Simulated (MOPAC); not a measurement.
# CH5B2ClSi (SMILES [SiH3]C1BB1Cl): PM7

What is the electrostatic solvation energy at fixed shape (COSMO, acetone) of CH5B2ClSi at PM7? 

Program for the calculation: MOPAC 23.2.5.

7 further runs of the same task are left out: 2 that didn't finish, 5 set aside as unsound or not needed.

**1. The system as given**

CH5B2ClSi: 10 atoms, total charge 0, spin state singlet. SMILES: `[SiH3]C1BB1Cl`. The coordinates come from a GFN2-xTB relaxation.

Bond lengths: Si1–C2 1.904 Å, C2–B3 1.549 Å, C2–B4 1.577 Å, B3–B4 1.548 Å, B4–Cl5 1.705 Å, Si1–H6 1.466 Å, Si1–H7 1.465 Å, Si1–H8 1.468 Å, C2–H9 1.084 Å, B3–H10 1.161 Å. Some angles: Si1–C2–B3 132.0°, Si1–C2–B4 104.9°, B3–C2–B4 59.4°, C2–B3–B4 61.2°, C2–B4–B3 59.4°, C2–B4–Cl5 131.9°, B3–B4–Cl5 166.6°, Si1–C2–H9 105.4°, B3–C2–H9 114.6°, B4–C2–H9 138.9°.

**2. Energy and gradient at PM7**

job.py

```python
from ase.calculators.mopac import MOPAC
from ase import Atoms

mol = Atoms(
    ['Si', 'C', 'B', 'B', 'Cl', 'H', 'H', 'H', 'H', 'H'],
    positions=[
        [-1.008730, -0.782260, 0.571170],
        [0.621740, 0.158650, 0.288740],
        [1.553860, 0.269320, -0.943300],
        [0.304060, 1.179430, -0.870170],
        [-1.057470, 2.155230, -1.186190],
        [-1.924680, 0.011760, 1.394990],
        [-1.652360, -1.124030, -0.699860],
        [-0.648770, -2.018780, 1.275190],
        [1.134700, 0.140190, 1.243040],
        [2.677640, 0.010490, -1.073610],
    ],
)
calc = MOPAC(label="job", method="PM7", task="1SCF GRADIENTS THREADS=1 AUX(PRECISION=6)", charge=0)
mol.calc = calc
epot = mol.get_potential_energy()
print(f"heat of formation: {epot:.6f} eV")
print("forces (eV/A):")
for sym, f in zip(mol.get_chemical_symbols(), mol.get_forces()):
    print(f"{sym:2s} {f[0]:10.5f} {f[1]:10.5f} {f[2]:10.5f}")
print("dipole (e A):", mol.get_dipole_moment().round(4))
print("heat of formation (kcal/mol): %.4f" % (calc.get_final_heat_of_formation() / 0.0433641153))
```

The run is started by

```sh
export ASE_MOPAC_COMMAND="mopac PREFIX.mop > /dev/null 2>&1"
python job.py
```

Log:

```text
heat of formation: 0.182476 eV
forces (eV/A):
Si    0.97410    0.30290   -0.35211
C    -1.00324   -0.34640   -1.01579
B    -0.04258   -0.66681    0.65114
B    -0.96086    0.35694    0.87066
Cl    0.55142   -0.10768   -0.28345
H     0.13403   -0.11929   -0.07917
H     0.02251    0.00825    0.18337
H    -0.15857    0.15737   -0.08290
H     0.30722    0.27457    0.54643
H     0.17597    0.14014   -0.43819
dipole (e A): [ 0.0552 -0.3317  0.2725]
heat of formation (kcal/mol): 4.2080
```

The calculator wrote job.mop:

```
PM7 1SCF GRADIENTS THREADS=1 AUX(PRECISION=6) DISP RELSCF=0.0001 
Title: ASE calculation

 Si -1.00873 1 -0.78226 1 0.57117 1
 C  0.62174 1 0.15865 1 0.28874 1
 B  1.55386 1 0.26932 1 -0.9433 1
 B  0.30406 1 1.17943 1 -0.87017 1
 Cl -1.05747 1 2.15523 1 -1.18619 1
 H  -1.92468 1 0.01176 1 1.39499 1
 H  -1.65236 1 -1.12403 1 -0.69986 1
 H  -0.64877 1 -2.01878 1 1.27519 1
 H  1.1347 1 0.14019 1 1.24304 1
 H  2.67764 1 0.01049 1 -1.07361 1
```

Wall time 0.25 s (1 thread of Arm Neoverse N1, shared host).

**3. Energy and gradient at PM7 (COSMO acetone)**

mol.xyz

```xyz
10

Si    -1.008730    -0.782260     0.571170
C      0.621740     0.158650     0.288740
B      1.553860     0.269320    -0.943300
B      0.304060     1.179430    -0.870170
Cl    -1.057470     2.155230    -1.186190
H     -1.924680     0.011760     1.394990
H     -1.652360    -1.124030    -0.699860
H     -0.648770    -2.018780     1.275190
H      1.134700     0.140190     1.243040
H      2.677640     0.010490    -1.073610
```

calc.py

```python
from ase.calculators.mopac import MOPAC
from ase.io import read

molecule = read("mol.xyz")
pm = MOPAC(label="job", method="PM7", task="1SCF GRADIENTS EPS=20.5 AUX(PRECISION=9) THREADS=1")
molecule.calc = pm
epot = molecule.get_potential_energy()
print(f"heat of formation: {epot:.6f} eV")
print("forces (eV/A):")
for sym, f in zip(molecule.get_chemical_symbols(), molecule.get_forces()):
    print(f"{sym:2s} {f[0]:10.5f} {f[1]:10.5f} {f[2]:10.5f}")
homo, lumo = pm.get_homo_lumo_levels()
print(f"HOMO {homo:.3f} eV, LUMO {lumo:.3f} eV, gap {lumo - homo:.3f} eV")
```

The run is started by

```sh
export ASE_MOPAC_COMMAND="mopac PREFIX.mop > /dev/null 2>&1"
python calc.py
```

Log:

```text
heat of formation: 0.063786 eV
forces (eV/A):
Si    0.89512    0.27832   -0.32987
C    -0.97144   -0.24375   -1.26576
B    -0.04552   -0.67868    0.70297
B    -0.71463    0.12219    1.00753
Cl    0.30412    0.08699   -0.34462
H     0.14197   -0.12330   -0.07675
H     0.02339   -0.00407    0.17935
H    -0.15181    0.15153   -0.08439
H     0.35460    0.27939    0.64783
H     0.16419    0.13138   -0.43628
HOMO -9.771 eV, LUMO -1.761 eV, gap 8.011 eV
```

The calculator wrote job.mop:

```
PM7 1SCF GRADIENTS EPS=20.5 AUX(PRECISION=9) THREADS=1 DISP RELSCF=0.0001 
Title: ASE calculation

 Si -1.00873 1 -0.78226 1 0.57117 1
 C  0.62174 1 0.15865 1 0.28874 1
 B  1.55386 1 0.26932 1 -0.9433 1
 B  0.30406 1 1.17943 1 -0.87017 1
 Cl -1.05747 1 2.15523 1 -1.18619 1
 H  -1.92468 1 0.01176 1 1.39499 1
 H  -1.65236 1 -1.12403 1 -0.69986 1
 H  -0.64877 1 -2.01878 1 1.27519 1
 H  1.1347 1 0.14019 1 1.24304 1
 H  2.67764 1 0.01049 1 -1.07361 1
```

It took 0.95 s on 1 thread of Arm Neoverse N1, shared host.

**4. Summary of results**

Level: PM7.

| quantity | value |
| --- | --- |
| gas phase: total energy | -24.66518 Eh |
| gas phase: dipole moment | 2.08 D |
| gas phase: HOMO energy | -9.62 eV |
| gas phase: LUMO energy | -1.77 eV |
| gas phase: HOMO–LUMO gap | 7.85 eV |
| gas phase: dispersion energy | -2.31 kJ/mol |
| gas phase: heat of formation at this unrelaxed shape | 4.2 kcal/mol |
| gas phase: largest force on an atom | 1.469 eV/Å |
| COSMO, acetone: total energy | -24.66954 Eh |
| COSMO, acetone: dipole moment | 2.76 D |
| COSMO, acetone: HOMO energy | -9.77 eV |
| COSMO, acetone: LUMO energy | -1.76 eV |
| COSMO, acetone: HOMO–LUMO gap | 8.01 eV |
| COSMO, acetone: dispersion energy | -2.31 kJ/mol |
| COSMO, acetone: heat of formation at this unrelaxed shape | 1.5 kcal/mol |
| COSMO, acetone: largest force on an atom | 1.614 eV/Å |
| energy change from gas to solvent at fixed shape | -0.119 eV |

**Reading.** The solvent model (COSMO, acetone) lowers the energy by 0.12 eV (−2.7 kcal/mol) at the same shape. It holds the electrostatic part alone, without cavity or dispersion terms. The largest force (COSMO, acetone) is 1.61 eV/Å: the shape isn't a stationary point for this species at this level. The largest force (gas phase) is 1.47 eV/Å: the shape isn't a stationary point for this species at this level.
